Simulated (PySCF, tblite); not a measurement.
**C₅H₁₀BrFGe: geometry, infrared bands and NMR shifts**

Wanted: the infrared bands and NMR shifts of C₅H₁₀BrFGe (`F[C@H]1C[CH2][Ge@@H]([Br])[CH2]C1`), by calculation.

Computed with tblite 0.8.0 and PySCF 2.14.0, with density-fitted response routines of our own, on a single molecule in the gas phase. Atoms are numbered from 0 throughout.

**1. The molecule as given**

18 atoms, charge 0, multiplicity 1; geometry from: force field or distance geometry start.

Bonds of the start (Å): F0–C1 1.38, C1–C2 1.55, C2–C3 1.52, C3–Ge4 1.94, Ge4–Br5 2.33, Ge4–C6 1.94, C6–C7 1.52, C7–C1 1.53, C1–H8 1.13, C2–H9 1.10, C2–H10 1.12, C3–H11 1.12, C3–H12 1.10, Ge4–H13 1.54, C6–H14 1.11, C6–H15 1.11, C7–H16 1.12, C7–H17 1.11.

**2. Optimising the geometry with GFN2-xTB**

The job: settings as JSON, then the geometry in Å.

```
{"job": {"kind": "relax", "xc": "GFN2-xTB", "basis": "xTB"}, "charge": 0, "multiplicity": 1}
F     -0.634400    -2.218800    -1.557800
C     -0.330100    -1.333800    -0.544400
C      1.067900    -0.728900    -0.825400
C      1.627000     0.063300     0.350300
Ge     0.400100     1.469900     0.877500
Br     0.456600     3.173900    -0.717800
C     -1.327200     0.592600     0.815700
C     -1.431100    -0.269800    -0.435500
H     -0.278600    -1.927000     0.411200
H      1.763300    -1.547100    -1.068300
H      0.996500    -0.064700    -1.721800
H      1.770500    -0.628000     1.225800
H      2.601300     0.503800     0.094500
H      0.724400     2.016300     2.282300
H     -1.439300    -0.036500     1.726500
H     -2.132200     1.358700     0.834900
H     -2.421000    -0.786200    -0.416500
H     -1.422300     0.368600    -1.342900
```

Run with:

```bash
OMP_NUM_THREADS=1 python probes_run.py task.json out
```

One launch serves the whole session: the jobs run in the order shown.

Standard output:

```text
step      E/eV     max force
  0    -723.76746    1.069
  1    -723.84895    0.394
  2    -723.87482    0.341
  3    -723.89295    0.339
  4    -723.90885    0.284
  5    -723.92065    0.284
  6    -723.93109    0.256
  7    -723.93838    0.269
  8    -723.94264    0.179
  9    -723.94456    0.079
 10    -723.94580    0.078
 11    -723.94710    0.097
 12    -723.94857    0.123
 13    -723.94987    0.095
 14    -723.95066    0.060
 15    -723.95109    0.053
 16    -723.95140    0.048
 17    -723.95170    0.043
 18    -723.95194    0.040
 19    -723.95213    0.042
 20    -723.95230    0.035
 21    -723.95248    0.031
 22    -723.95272    0.045
 23    -723.95301    0.066
 24    -723.95330    0.063
 25    -723.95356    0.039
 26    -723.95379    0.031
 27    -723.95398    0.053
 28    -723.95413    0.056
 29    -723.95424    0.036
 30    -723.95430    0.021
 31    -723.95436    0.027
 32    -723.95442    0.026
 33    -723.95448    0.024
 34    -723.95453    0.015
 35    -723.95455    0.011
 36    -723.95457    0.016
 37    -723.95460    0.022
 38    -723.95464    0.020
 39    -723.95467    0.014
 40    -723.95470    0.014
 41    -723.95473    0.021
 42    -723.95477    0.027
 43    -723.95482    0.027
 44    -723.95487    0.019
 45    -723.95491    0.014
 46    -723.95496    0.018
 47    -723.95502    0.029
 48    -723.95509    0.033
 49    -723.95515    0.022
 50    -723.95518    0.012
 51    -723.95521    0.014
 52    -723.95524    0.024
 53    -723.95528    0.035
 54    -723.95534    0.037
 55    -723.95540    0.025
 56    -723.95543    0.012
 57    -723.95545    0.011
 58    -723.95547    0.014
 59    -723.95548    0.014
 60    -723.95550    0.009
```

Step by step: (not every step is listed)

| step | energy from step 0 (eV) | largest force (eV/Å) |
| --- | --- | --- |
| 0 | 0.0000 | 1.0690 |
| 1 | -0.0815 | 0.3941 |
| 2 | -0.1074 | 0.3409 |
| 3 | -0.1255 | 0.3395 |
| 4 | -0.1414 | 0.2835 |
| 5 | -0.1532 | 0.2845 |
| 6 | -0.1636 | 0.2559 |
| 7 | -0.1709 | 0.2692 |
| 8 | -0.1752 | 0.1791 |
| 12 | -0.1811 | 0.1233 |
| 16 | -0.1839 | 0.0475 |
| 20 | -0.1848 | 0.0351 |
| 24 | -0.1858 | 0.0634 |
| 28 | -0.1867 | 0.0555 |
| 32 | -0.1870 | 0.0264 |
| 36 | -0.1871 | 0.0161 |
| 40 | -0.1872 | 0.0142 |
| 44 | -0.1874 | 0.0191 |
| 48 | -0.1876 | 0.0326 |
| 52 | -0.1878 | 0.0239 |
| 55 | -0.1879 | 0.0249 |
| 56 | -0.1880 | 0.0123 |
| 57 | -0.1880 | 0.0114 |
| 58 | -0.1880 | 0.0141 |
| 59 | -0.1880 | 0.0142 |
| 60 | -0.1880 | 0.0090 |

Close pairs (by a distance rule), those that changed most:

| bond | before (Å) | after (Å) | change (Å) |
| --- | --- | --- | --- |
| Ge4–C6 | 1.938 | 1.990 | +0.052 |
| C3–Ge4 | 1.940 | 1.990 | +0.051 |
| Ge4–Br5 | 2.335 | 2.294 | -0.041 |
| C3–H11 | 1.125 | 1.091 | -0.034 |
| C1–H8 | 1.126 | 1.100 | -0.026 |
| C2–H10 | 1.118 | 1.094 | -0.024 |
| C7–H16 | 1.117 | 1.094 | -0.023 |
| C6–H14 | 1.113 | 1.091 | -0.022 |

The end geometry stands in the next job.

**3. Vibrational analysis with GFN2-xTB**

The job: settings as JSON, then the geometry in Å.

```
{"job": {"kind": "ir", "xc": "GFN2-xTB", "basis": "xTB"}, "charge": 0, "multiplicity": 1}
F     -0.631591    -2.250432    -1.444058
C     -0.311320    -1.301810    -0.488066
C      1.058141    -0.722580    -0.838432
C      1.680042     0.039985     0.327766
Ge     0.405129     1.444483     0.931050
Br     0.483111     3.177912    -0.569437
C     -1.389911     0.593838     0.806010
C     -1.439203    -0.272252    -0.449178
H     -0.261936    -1.851113     0.464119
H      1.710797    -1.549602    -1.132034
H      0.951456    -0.066686    -1.708038
H      1.871871    -0.640218     1.158515
H      2.639469     0.460349     0.023115
H      0.732468     2.090924     2.277474
H     -1.548802    -0.022693     1.691534
H     -2.191658     1.332880     0.775445
H     -2.390646    -0.809873    -0.492384
H     -1.376176     0.353204    -1.345057
```

Standard output:

```text
mode    cm-1     km/mol
  1      40.2      4.39
  2      95.3      4.75
  3     115.2      0.29
  4     195.1      1.12
  5     230.8     12.92
  6     239.7     11.74
  7     285.6     10.32
  8     316.9      0.29
  9     393.9     15.26
 10     439.4      2.14
 11     517.3      0.29
 12     535.5      1.20
 13     538.7      2.33
 14     619.0    150.75
 15     636.2    201.94
 16     716.2     44.80
 17     762.0    142.07
 18     881.1      2.95
 19     893.8      0.49
 20     974.4     27.40
 21    1004.2      0.78
 22    1033.2    126.91
 23    1057.6      0.22
 24    1063.6      3.70
 25    1110.0      1.87
 26    1162.3     14.37
 27    1178.2      2.07
 28    1203.9      9.53
 29    1253.5      1.00
 30    1267.2      0.62
 31    1286.3      2.83
 32    1295.3      5.57
 33    1342.0      1.84
 34    1356.0     13.05
 35    1448.6      7.16
 36    1450.0      3.10
 37    1483.9      4.92
 38    1496.1     11.06
 39    1799.1    411.74
 40    2875.3     37.68
 41    2948.4     10.74
 42    2952.9     31.78
 43    2962.0      0.34
 44    2965.5     92.16
 45    2967.8      6.63
 46    2969.8     79.40
 47    2974.9      1.82
 48    2977.9     36.69
```

The strongest bands and the atoms that carry them (share of the mass-weighted mode):

| cm⁻¹ | km/mol | atoms |
| --- | --- | --- |
| 619 | 150.8 | H13 56 % |
| 636 | 201.9 | H13 86 % |
| 716 | 44.8 | H12 19 %, H15 19 %, C3 14 %, C6 14 % |
| 762 | 142.1 | H15 15 %, H12 15 %, C6 14 %, C3 14 % |
| 1033 | 126.9 | C1 49 %, F0 23 % |
| 1799 | 411.7 | H13 98 % |
| 2966 | 92.2 | H15 24 %, H12 19 %, H16 15 %, H14 12 % |
| 2970 | 79.4 | H16 21 %, H9 20 %, H17 14 %, H10 13 % |

**4. Shielding tensors: PBE0/pcSseg-1**

Settings changed since step 3:

```diff
@@ -1,2 +1,2 @@
-{"job": {"kind": "ir", "xc": "GFN2-xTB", "basis": "xTB"}, "charge": 0, "multiplicity": 1}
+{"job": {"kind": "nmr", "xc": "PBE0", "basis": "pcSseg-1"}, "charge": 0, "multiplicity": 1}
 F     -0.631591    -2.250432    -1.444058
```

Method: GIAO PBE0/pcSseg-1 NMR shielding, non-relativistic, gas phase.

Standard output:

```text
coarse grid: 70672 points
cycle   1  E = -4946.0782344341  dE = -1.054e+00  |g| = 1.216e+00  |ddm| = 3.946e+00
cycle   2  E = -4946.0201700226  dE =  5.806e-02  |g| = 1.201e+00  |ddm| = 1.380e+00
cycle   3  E = -4946.1894319182  dE = -1.693e-01  |g| = 2.099e-01  |ddm| = 9.383e-01
cycle   4  E = -4946.1951951016  dE = -5.763e-03  |g| = 5.213e-02  |ddm| = 1.563e-01
cycle   5  E = -4946.1955069365  dE = -3.118e-04  |g| = 1.513e-02  |ddm| = 4.540e-02
cycle   6  E = -4946.1955481863  dE = -4.125e-05  |g| = 2.459e-03  |ddm| = 1.332e-02
cycle   7  E = -4946.1955491800  dE = -9.937e-07  |g| = 6.995e-04  |ddm| = 2.759e-03
final grid: 147480 points
cycle   8  E = -4946.1955495555  dE = -1.259e-07  |g| = 8.191e-04  |ddm| = 3.372e-03
cycle   9  E = -4946.1955494815  dE =  7.395e-08  |g| = 1.009e-03  |ddm| = 1.609e-03
cycle  10  E = -4946.1955497113  dE = -2.297e-07  |g| = 8.103e-05  |ddm| = 8.502e-04
cycle  11  E = -4946.1955497122  dE = -9.250e-10  |g| = 1.416e-05  |ddm| = 7.984e-05
converged SCF energy = -4946.1955497122

GIAO shielding tensors (ppm)
atom      isotropic    diamagn.    paramagn.     s11        s22        s33       span
  0 F      360.236     471.620    -111.383    312.689    382.515    385.505     72.816
  1 C       89.080     244.006    -154.925     58.301     68.390    140.549     82.247
  2 C      152.347     247.774     -95.427    137.680    147.832    171.529     33.849
  3 C      164.519     250.599     -86.080    158.295    162.562    172.701     14.406
  4 Ge    1315.121    2753.375   -1438.254   1167.168   1322.182   1456.013    288.846
  5 Br    2783.305    3124.032    -340.726   2561.725   2883.550   2904.641    342.916
  6 C      164.530     250.600     -86.071    158.304    162.579    172.706     14.402
  7 C      152.348     247.772     -95.424    137.676    147.835    171.534     33.858
  8 H       27.404      30.861      -3.458     23.837     27.673     30.700      6.863
  9 H       29.255      29.504      -0.249     23.728     27.832     36.206     12.478
 10 H       29.527      30.760      -1.233     26.072     29.899     32.609      6.537
 11 H       30.430      30.461      -0.031     25.592     28.085     37.612     12.020
 12 H       30.062      29.027       1.036     25.068     27.820     37.300     12.232
 13 H       26.030      27.026      -0.996     17.801     21.739     38.551     20.750
 14 H       30.429      30.457      -0.028     25.587     28.084     37.615     12.028
 15 H       30.065      29.026       1.038     25.068     27.828     37.298     12.230
 16 H       29.254      29.501      -0.247     23.725     27.832     36.205     12.480
 17 H       29.526      30.758      -1.232     26.072     29.901     32.605      6.533
```

Run time: 56 s. Hardware: 1 thread of Arm Neoverse V1, shared host; peak memory 1.1 GiB.

The references, computed at this level on geometries of the same kind, shield at (ppm): 1H TMS 31.72, 13C TMS 186.9, 19F CFCl3 170.9, 73Ge GeMe4 1331, 79Br HBr 2622. Their shielding less the atom's gives the shift. The references are single molecules in the gas phase, so shifts against H2O, NH3, PH3, H3PO4 or CFCl3 are not on the usual liquid scales and can be off by tens of ppm. Atoms listed in one row are averaged.

| atoms | environment | σ (ppm) | δ (ppm) |
| --- | --- | --- | --- |
| C1 | sp3 CH bonded to F | 89.1 | 97.8 |
| C2, C7 | sp3 CH2 in a ring | 152.3 | 34.6 |
| C3, C6 | sp3 CH2 bonded to Ge | 164.5 | 22.4 |
| H13 | hydrogen on a germanium bonded to 2 C, Br, in a 6-membered ring | 26.03 | 5.69 |
| H8 | hydrogen on an sp3 CH bonded to F | 27.40 | 4.31 |
| H9, H16 | hydrogen on an sp3 CH2 in a ring | 29.25 | 2.46 |
| H10, H17 | hydrogen on an sp3 CH2 in a ring | 29.53 | 2.19 |
| H12, H15 | hydrogen on an sp3 CH2 bonded to Ge | 30.06 | 1.65 |
| H11, H14 | hydrogen on an sp3 CH2 bonded to Ge | 30.43 | 1.29 |
| F0 | fluorine on an sp3 carbon | 360.2 | -189.3 |
| Ge4 | germanium bonded to 2 C, Br, H, in a 6-membered ring | 1315 | 16 |
| Br5 | bromine bonded to Ge | 2783 | -161 |

Charges from the same density, by scheme (e):

| atoms | Mulliken | IAO | Hirshfeld | ESP fit |
| --- | --- | --- | --- | --- |
| F0 | -0.34 | -0.34 | -0.12 | -0.29 |
| C1 | 0.18 | 0.19 | 0.06 | 0.28 |
| C2, C7 | -0.21 | -0.27 | -0.08 | -0.15 |
| C3, C6 | -0.47 | -0.50 | -0.15 | -0.20 |
| Ge4 | 0.67 | 0.73 | 0.37 | 0.16 |
| Br5 | -0.38 | -0.28 | -0.15 | -0.17 |

Mayer bond orders: F0–C1 0.86, C1–C2 1.01, C2–C3 1.01, C3–Ge4 0.95, Ge4–Br5 0.90, Ge4–C6 0.95, C6–C7 1.01, C7–C1 1.01.

Ring of atoms C1, C2, C3, Ge4, C6, C7: NICS(0) -3.1, NICS(1) -2.4, NICS(1)zz 4.4 ppm (means of both faces; NICS(1) differs between them: -3.5 and -1.3).

**5. Summary of results**

```
                                                               quantity                                   value
                              strongest single infrared mode (GFN2-xTB)                   1799 cm⁻¹, 412 km/mol
                                           zero-point energy (GFN2-xTB)                           86.2 kcal/mol
13C shifts against TMS (PBE0/pcSseg-1, means over atoms taken as alike)                    97.8, 34.6, 22.4 ppm
 1H shifts against TMS (PBE0/pcSseg-1, means over atoms taken as alike)  5.69, 4.31, 2.46, 2.19, 1.65, 1.29 ppm
                               19F shifts against CFCl3 (PBE0/pcSseg-1)                              -189.3 ppm
                              73Ge shifts against GeMe4 (PBE0/pcSseg-1)                                  16 ppm
                                79Br shifts against HBr (PBE0/pcSseg-1)                                -161 ppm
```

In words: Over 60 steps the energy fell by 0.188 eV; of the close pairs, Ge4–C6 changed most, 1.938 to 1.990 Å. No mode is imaginary among the 48: a minimum at this level. The strongest single mode, at 1799 cm⁻¹, moves mainly H13. GFN2-xTB is a fitted tight-binding method: band positions and strengths are rough. Its intensities can rank the bands wrongly. At PBE0/pcSseg-1: Shielding is most anisotropic at Br5 (span 343 ppm, paramagnetic term -341 ppm). Spin-orbit coupling is left out, which matters for shieldings and couplings at and beside the heavy atoms.
